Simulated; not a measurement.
# Zr2Al3N5: what a guessed cell relaxes into, part 4 of 4

Where does this trial cell of Zr2Al3N5 go when cell and atoms are let free?

DFT PBE, scalar-relativistic, plane waves, PAW. The steps go on from the part before.

### 6 Changing settings: occupations.method methfessel_paxton, occupations.width 0.005

input.yaml reads:

```yaml
crystal:
  lattice:
    - [1.5085435881, 0.8709580467, 12.7011535756]
    - [-1.5085435881, 0.8709580467, 12.7011535756]
    - [0.0, -1.7419160933, 12.7011535756]
  atoms:
    - { symbol: Zr, position: [0.5986872295, 0.5986872295, 0.5986872295] }
    - { symbol: Zr, position: [0.4013127705, 0.4013127705, 0.4013127705] }
    - { symbol: Al, position: [0.0, 0.0, 0.0] }
    - { symbol: Al, position: [0.1974726368, 0.1974726368, 0.1974726368] }
    - { symbol: Al, position: [0.8025273632, 0.8025273632, 0.8025273632] }
    - { symbol: "N", position: [0.3038807051, 0.3038807051, 0.3038807051] }
    - { symbol: "N", position: [0.893410921, 0.893410921, 0.893410921] }
    - { symbol: "N", position: [0.5, 0.5, 0.5] }
    - { symbol: "N", position: [0.106589079, 0.106589079, 0.106589079] }
    - { symbol: "N", position: [0.6961192949, 0.6961192949, 0.6961192949] }
basis:
  ecutwfc: 420
kpoints:
  mp_grid: { grid: [12, 12, 12] }
hamiltonian:
  xc: pbe
scf:
  occupations: { method: methfessel_paxton, width: 0.005 }
output:
  forces: true
  eigenvalues: true
  stress: true
```

The run is started by

```
> dft run input.yaml --threads 4 --pin off --max-ram 8192MiB --backend cpu --events-out ev --progress --plain --runs-dir out
```

Output, shortened:

```text
Warning: RAYON_NUM_THREADS=4 ignored (pool sized by the plan → 4); use --threads N
[...]
Pseudopotentials: kind: paw
Pseudopotential: Zr, paw, valence charge 12, recommended cutoff 420 eV (normal), Zr.paw
Pseudopotential: Al, paw, valence charge 3, recommended cutoff 420 eV (normal), Al.paw
Pseudopotential: N, paw, valence charge 5, recommended cutoff 420 eV (normal), N.paw
Functional definition: PBE
[...]
Crystal: 10 atoms, lattice volume = 100.127 Å³
[...]
  atom   5  Al    -0.00000000    -0.00000000    -0.00121223
  atom   6  N      0.00000000    -0.00000000    -0.00181661
  atom   7  N     -0.00000000     0.00000000     0.00229274
  atom   8  N      0.00000000     0.00000000     0.00000000
[...]
--- Stress (GPa, compression-positive) ---
        0.016379       0.000000       0.000000
        0.000000       0.016379      -0.000000
        0.000000      -0.000000      -0.062183
  P = ⅓ Tr σ = -0.0098 GPa (-0.098 kbar)
--- Band table (eV; the first three rows and the last of 189) ---
[...]
```

Wall time 3.6 s (4 threads of AMD EPYC 9R45 (Zen 5), shared host); peak memory 0.88 GiB.

```
    run     ending        energy change  pressure (GPa)  gap (eV)  force (eV/Å)  cycles   time
 step 5  converged                    0             0.0      0.00          0.00       -   33 s
variant  converged  +0.1 meV/atom (σ→0)             0.0      0.00          0.00       6  3.6 s
```

Changing the smearing leaves the energy as it was (+0.1 meV/atom).

### 7 Results

This closing draws on all 4 parts. Changes of volume or cell count from the first structure of part 1.

| quantity | value |
| --- | --- |
| symmetry at the end (tolerance 0.05 Å) | space group R-3m (No. 166) |
| conventional cell | a = 3.017 Å, b = 3.017 Å, c = 38.103 Å, α = 90.00°, β = 90.00°, γ = 120.00° |
| volume | 10.01 Å³/atom |
| energy over the elements (uncorrected; H, N, O, F and Cl as molecules) | -1.22 eV/atom |
| gap on the mesh | none (metal) |

In words: The space group R-3m (No. 166) is kept, and the volume per atom shrinks by 24.2 % from the first guess. It lies below the elements, which doesn't yet make it stable: competing phases were not computed in this session. No finished test with a distortion of lower symmetry is shown, so the end may be a saddle point. Other magnetic orders were not searched.
